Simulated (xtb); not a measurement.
**BN2H5S (SMILES NB(N)S): GFN1-xTB**

We compute a geometry optimisation of BN2H5S. 

Program for the calculation: xtb 6.7.1.

4 further runs of the same task are left out: 4 set aside as unsound or not needed.

## (1) The system as given

BN2H5S: 9 atoms, total charge 0, spin state singlet. As SMILES, `NB(N)S`. All atoms were displaced at random from a relaxed shape. The run starts from this shape.

Bond lengths: N1–B2 1.267 Å, B2–N3 1.462 Å, B2–S4 1.876 Å, N1–H5 1.057 Å, N1–H6 1.045 Å, N3–H7 0.961 Å, N3–H8 0.934 Å, S4–H9 1.328 Å. Angles: N1–B2–N3 125.8°, N1–B2–S4 120.3°, N3–B2–S4 112.7°, B2–N1–H5 128.7°, B2–N1–H6 130.8°, B2–N3–H7 118.1°, B2–N3–H8 120.6°, B2–S4–H9 97.3°, H5–N1–H6 99.7°, H7–N3–H8 121.3°.

## (2) A structure relaxation at GFN1-xTB

Input file mol.coord:

```
$coord
      0.021807439478      1.819466107312     -1.118415509599  n
     -0.093598134953     -0.253809115798      0.072754455798  b
      1.612767863801     -2.401501753697     -0.253412273312  n
     -2.135352726305     -0.550326042014      2.956759980896  s
      1.256724564660      2.342958038356     -2.597768709001  h
     -0.809861027970      3.570524128913     -0.745024524634  h
      1.359601254885     -3.861069520574      0.795688082035  h
      2.911312067598     -2.342976935617     -1.446736526491  h
     -3.695340539444      1.344974774680      2.439145098099  h
$end
```

Launch:

```sh
$ xtb mol.coord --gfn 1 --uhf 0 --opt extreme > mol.out
```

Standard output:

```text
* xtb version 6.7.1
   ID    Z sym.   atoms
    1    7 n      1, 3
    2    5 b      2
    3   16 s      4
    4    1 h      5-9

           -------------------------------------------------
          |                Calculation Setup                |
           -------------------------------------------------

          program call               : xtb mol.coord --gfn 1 --uhf 0 --opt extreme
          coordinate file            : mol.coord
          omp threads                :                     1

           -------------------------------------------------
          |                 G F N 1 - x T B                 |
           -------------------------------------------------

      * Hamiltonian:
        H0-scaling (s, p, d)           1.850000    2.250000    2.000000
        zeta-weighting                 0.000000
      * Dispersion:
        s8                             2.400000
        a1                             0.630000
        a2                             5.000000
        s9                             0.000000
      * Repulsion:
        kExp                           1.500000
        rExp                           1.000000
      * Coulomb:
        alpha                          2.000000
        third order                    atomic
        anisotropic                    false
      * Halogen bond correction:
        rad-scale                      1.300000
        damping                        0.440000

          ...................................................
          :                      SETUP                      :
          :.................................................:
          :  # basis functions                  32          :
          :  # atomic orbitals                  31          :
          :  # shells                           19          :
          :  # electrons                        24          :
          :  # halogen bonds                     0          :
          :  max. iterations                   250          :
          :  Hamiltonian                  GFN1-xTB          :
          :  restarted?                      false          :
          :  GBSA solvation                  false          :
          :  PC potential                    false          :
          :  electronic temp.          300.0000000     K    :
          :  accuracy                    1.0000000          :
          :  -> integral cutoff          0.2500000E+02      :
          :  -> integral neglect         0.1000000E-07      :
          :  -> SCF convergence          0.1000000E-05 Eh   :
          :  -> wf. convergence          0.2000000E-04 e    :
          :  Broyden damping             0.4000000          :
          :  net charge                          0          :
          :  unpaired electrons                  0          :
          ...................................................

 iter      E             dE          RMSdq      gap      omega  full diag
   1    -14.4181937 -0.144182E+02  0.719E+00    6.11       0.0  T
   2    -14.4621049 -0.439112E-01  0.424E+00    6.36       1.0  T
   3    -14.4623185 -0.213651E-03  0.102E+00    6.21       1.0  T
[... 5 lines of this table left out ...]
   9    -14.4625598 -0.239186E-10  0.367E-05    6.29     908.1  T

   *** convergence criteria satisfied after 9 iterations ***

         #    Occupation            Energy/Eh            Energy/eV
      -------------------------------------------------------------
         1        2.0000           -0.8106759             -22.0596
       ...           ...                  ...                  ...
         6        2.0000           -0.5424947             -14.7620
         7        2.0000           -0.5020377             -13.6611
         8        2.0000           -0.4778265             -13.0023
[... 8 lines of this table left out ...]
        17                         -0.0706943              -1.9237
       ...                                ...                  ...
        31                          1.0433483              28.3910
      -------------------------------------------------------------
                  HL-Gap            0.2311494 Eh            6.2899 eV
             Fermi-level           -0.2539372 Eh           -6.9100 eV

 SCC (total)                   0 d,  0 h,  0 min,  0.013 sec
 SCC setup                      ...        0 min,  0.000 sec (  1.435%)
 Dispersion                     ...        0 min,  0.000 sec (  0.516%)
 classical contributions        ...        0 min,  0.000 sec (  0.193%)
 integral evaluation            ...        0 min,  0.003 sec ( 26.304%)
 iterations                     ...        0 min,  0.003 sec ( 24.886%)
 molecular gradient             ...        0 min,  0.006 sec ( 44.708%)
 printout                       ...        0 min,  0.000 sec (  1.841%)

[... 3 lines left out ...]
         :: total energy             -14.276468423264 Eh    ::
[... 38 lines left out ...]
          :   energy convergence         0.5000000E-07 Eh   :
          :   grad. convergence          0.5000000E-04 Eh/α :
[... 26 lines left out ...]
 * total energy  :   -14.2764684 Eh     change       -0.8459011E-11 Eh
[... 16 lines left out ...]
 * total energy  :   -14.3068133 Eh     change       -0.3034488E-01 Eh
[... 18 lines left out ...]
 * total energy  :   -14.3123973 Eh     change       -0.5583994E-02 Eh
[... 18 lines left out ...]
 * total energy  :   -14.3134558 Eh     change       -0.1058477E-02 Eh
[... 18 lines left out ...]
 * total energy  :   -14.3136533 Eh     change       -0.1974984E-03 Eh
[... 17 lines left out ...]
 * total energy  :   -14.3137583 Eh     change       -0.1050642E-03 Eh
[... 18 lines left out ...]
 * total energy  :   -14.3138262 Eh     change       -0.6786823E-04 Eh
[... 17 lines left out ...]
 * total energy  :   -14.3138533 Eh     change       -0.2707727E-04 Eh
[... 17 lines left out ...]
 * total energy  :   -14.3138649 Eh     change       -0.1160371E-04 Eh
[... 16 lines left out ...]
 * total energy  :   -14.3138699 Eh     change       -0.4975740E-05 Eh
[... 17 lines left out ...]
 * total energy  :   -14.3138764 Eh     change       -0.6514104E-05 Eh
[... 15 lines left out ...]
 * total energy  :   -14.3138782 Eh     change       -0.1830713E-05 Eh
[... 16 lines left out ...]
 * total energy  :   -14.3138793 Eh     change       -0.1131867E-05 Eh
[... 16 lines left out ...]
 * total energy  :   -14.3138798 Eh     change       -0.4542757E-06 Eh
[... 14 lines left out ...]
 * total energy  :   -14.3138800 Eh     change       -0.2353741E-06 Eh
[... 14 lines left out ...]
 * total energy  :   -14.3138801 Eh     change       -0.6994477E-07 Eh
[... 14 lines left out ...]
 * total energy  :   -14.3138801 Eh     change       -0.3140228E-07 Eh
[... 14 lines left out ...]
 * total energy  :   -14.3138801 Eh     change       -0.1193590E-07 Eh
[... 4 lines left out ...]
   *** GEOMETRY OPTIMIZATION CONVERGED AFTER 18 ITERATIONS ***
[... 2 lines left out ...]
 total energy gain   :        -0.0374117 Eh      -23.4762 kcal/mol
[... 15 lines left out ...]
 final structure:
[... 31 lines left out ...]
          |                Final Singlepoint                |
[... 19 lines left out ...]
          :  -> SCF convergence          0.1000000E-05 Eh   :
          :  -> wf. convergence          0.2000000E-04 e    :
[... 5 lines left out ...]
 iter      E             dE          RMSdq      gap      omega  full diag
   1    -14.4607683 -0.144608E+02  0.487E-06    6.36       0.0  T
   2    -14.4607683 -0.355271E-14  0.289E-06    6.36   11527.4  T
   3    -14.4607683 -0.177636E-13  0.308E-07    6.36  100000.0  T

   *** convergence criteria satisfied after 3 iterations ***

         #    Occupation            Energy/Eh            Energy/eV
      -------------------------------------------------------------
         1        2.0000           -0.8252879             -22.4572
       ...           ...                  ...                  ...
         6        2.0000           -0.5415093             -14.7352
         7        2.0000           -0.5029894             -13.6870
         8        2.0000           -0.4838912             -13.1673
[... 8 lines of this table left out ...]
        17                         -0.0741987              -2.0190
       ...                                ...                  ...
        31                          0.6976910              18.9851
      -------------------------------------------------------------
                  HL-Gap            0.2336573 Eh            6.3581 eV
             Fermi-level           -0.2645755 Eh           -7.1995 eV

 SCC (total)                   0 d,  0 h,  0 min,  0.010 sec
 SCC setup                      ...        0 min,  0.000 sec (  1.301%)
 Dispersion                     ...        0 min,  0.000 sec (  0.467%)
 classical contributions        ...        0 min,  0.000 sec (  0.158%)
 integral evaluation            ...        0 min,  0.003 sec ( 29.978%)
 iterations                     ...        0 min,  0.001 sec ( 10.783%)
 molecular gradient             ...        0 min,  0.006 sec ( 54.803%)
 printout                       ...        0 min,  0.000 sec (  2.354%)

         :::::::::::::::::::::::::::::::::::::::::::::::::::::
         ::                     SUMMARY                     ::
         :::::::::::::::::::::::::::::::::::::::::::::::::::::
         :: total energy             -14.313880142756 Eh    ::
         :: gradient norm              0.000045474496 Eh/a0 ::
         :: HOMO-LUMO gap              6.358139161035 eV    ::
         ::.................................................::
         :: SCC energy               -14.460768282619 Eh    ::
         :: -> electrostatic           0.042262609585 Eh    ::
         :: repulsion energy           0.149603403429 Eh    ::
         :: dispersion energy         -0.002715263566 Eh    ::
         :: halogen bond corr.         0.000000000000 Eh    ::
         :: add. restraining           0.000000000000 Eh    ::
         :: total charge               0.000000000000 e     ::
         :::::::::::::::::::::::::::::::::::::::::::::::::::::

           -------------------------------------------------
          |                Property Printout                |
           -------------------------------------------------

    * Orbital Energies and Occupations

         #    Occupation            Energy/Eh            Energy/eV
      -------------------------------------------------------------
         1        2.0000           -0.8252879             -22.4572
         2        2.0000           -0.7411194             -20.1669
         3        2.0000           -0.7350140             -20.0007
[... 19 lines of this table left out ...]
        23                          0.0455648               1.2399
       ...                                ...                  ...
        31                          0.6976910              18.9851
      -------------------------------------------------------------
                  HL-Gap            0.2336573 Eh            6.3581 eV
             Fermi-level           -0.2645755 Eh           -7.1995 eV

  Mulliken/CM5 charges         n(s)   n(p)   n(d)
     1n    -0.52737 -0.91765   1.423  4.104  0.000
     2b     0.38791  0.29880   0.854  1.758  0.000
     3n    -0.52000 -0.90867   1.421  4.099  0.000
[... 5 lines of this table left out ...]
     9h     0.11684  0.19328   0.883  0.000  0.000

Wiberg/Mayer (AO) data.
largest (>0.10) Wiberg bond orders for each atom

 ---------------------------------------------------------------------------
     #   Z sym  total        # sym  WBO       # sym  WBO       # sym  WBO
 ---------------------------------------------------------------------------
     1   7 n    3.132 --     2 b    1.166     6 h    0.938     5 h    0.934
     2   5 b    3.461 --     3 n    1.181     1 n    1.166     4 s    1.073
     3   7 n    3.145 --     2 b    1.181     8 h    0.936     7 h    0.935
[... 5 lines of this table left out ...]
     9   1 h    0.994 --     4 s    0.977
 ---------------------------------------------------------------------------

Topologies differ in total number of bonds
Writing topology from bond orders to xtbtopo.mol

 dipole moment from electron density (au)
     X       Y       Z
   0.4810   0.4631  -0.7230  total (Debye):    2.501

           -------------------------------------------------
          |                Geometry Summary                 |
           -------------------------------------------------

      molecular mass/u    :       75.9289256
   center of mass at/Å    :       -0.3766207      -0.2048758       0.4996253
  moments of inertia/u·Å² :        0.5568829E+02   0.1121943E+03   0.1678826E+03
rotational constants/cm⁻¹ :        0.3027141E+00   0.1502540E+00   0.1004132E+00

 * 8 selected distances

     #   Z          #   Z                                           value/Å
     1   7 n        2   5 b                                       1.4189240
     2   5 b        3   7 n                                       1.4154404
     2   5 b        4  16 s                                       1.8057512 (max)
     1   7 n        5   1 h                                       1.0020166
     1   7 n        6   1 h                                       1.0011071 (min)
     3   7 n        7   1 h                                       1.0011690
     3   7 n        8   1 h                                       1.0016880
     4  16 s        9   1 h                                       1.3228657

 * 4 distinct bonds (by element types)

   Z      Z             #   av. dist./Å        max./Å        min./Å
   1 H    7 N           4     1.0014952     1.0020166     1.0011071
   5 B    7 N           2     1.4171822     1.4189240     1.4154404
   1 H   16 S           1     1.3228657     1.3228657     1.3228657
   5 B   16 S           1     1.8057512     1.8057512     1.8057512

optimized geometry written to: xtbopt.coord

           -------------------------------------------------
          | TOTAL ENERGY              -14.313880142756 Eh   |
          | GRADIENT NORM               0.000045474496 Eh/α |
          | HOMO-LUMO GAP               6.358139161035 eV   |
           -------------------------------------------------

------------------------------------------------------------------------
------------------------------------------------------------------------
 total:
 * wall-time:     0 d,  0 h,  0 min,  0.225 sec
 *  cpu-time:     0 d,  0 h,  0 min,  0.221 sec
 * ratio c/w:     0.982 speedup
 SCF:
 * wall-time:     0 d,  0 h,  0 min,  0.013 sec
 *  cpu-time:     0 d,  0 h,  0 min,  0.012 sec
 * ratio c/w:     0.981 speedup
 ANC optimizer:
 * wall-time:     0 d,  0 h,  0 min,  0.201 sec
 *  cpu-time:     0 d,  0 h,  0 min,  0.197 sec
 * ratio c/w:     0.983 speedup
```

Standard error:

```text
normal termination of xtb
```

Wall time 0.26 s (1 thread of Intel Xeon at 2.70GHz, shared host).

The path in brief:

```csv
step,energy from the first frame kept (eV)
0,0.0000
1,-0.8257
2,-0.9777
3,-1.0065
4,-1.0119
5,-1.0147
6,-1.0166
7,-1.0173
8,-1.0176
9,-1.0177
10,-1.0179
11,-1.0180
12,-1.0180
13,-1.0180
14,-1.0180
15,-1.0180
16,-1.0180
17,-1.0180
```

After the run. Bond lengths: N1–B2 1.419 Å, B2–N3 1.415 Å, B2–S4 1.806 Å, N1–H5 1.002 Å, N1–H6 1.001 Å, N3–H7 1.001 Å, N3–H8 1.002 Å, S4–H9 1.323 Å. Angles: N1–B2–N3 119.1°, N1–B2–S4 122.4°, N3–B2–S4 118.5°, B2–N1–H5 122.2°, B2–N1–H6 123.0°, B2–N3–H7 122.3°, B2–N3–H8 122.7°, B2–S4–H9 97.0°, H5–N1–H6 114.8°, H7–N3–H8 115.0°.

## (3) Results

Level: GFN1-xTB.

| quantity | value |
| --- | --- |
| total energy at the end | -14.31388 Eh |
| dipole moment | 2.50 D |
| HOMO energy | -10.38 eV |
| LUMO energy | -4.02 eV |
| HOMO–LUMO gap | 6.36 eV |
| dispersion energy | -7.13 kJ/mol |

At the final geometry: Bond lengths: N1–B2 1.419 Å, B2–N3 1.415 Å, B2–S4 1.806 Å, N1–H5 1.002 Å, N1–H6 1.001 Å, N3–H7 1.001 Å, N3–H8 1.002 Å, S4–H9 1.323 Å. Angles: N1–B2–N3 119.1°, N1–B2–S4 122.4°, N3–B2–S4 118.5°, B2–N1–H5 122.2°, B2–N1–H6 123.0°, B2–N3–H7 122.3°, B2–N3–H8 122.7°, B2–S4–H9 97.0°, H5–N1–H6 114.8°, H7–N3–H8 115.0°. The optimisation took 18 steps and changed the energy by -1.018 eV. Mulliken charges run from -0.53 on N1 to +0.39 on B2.
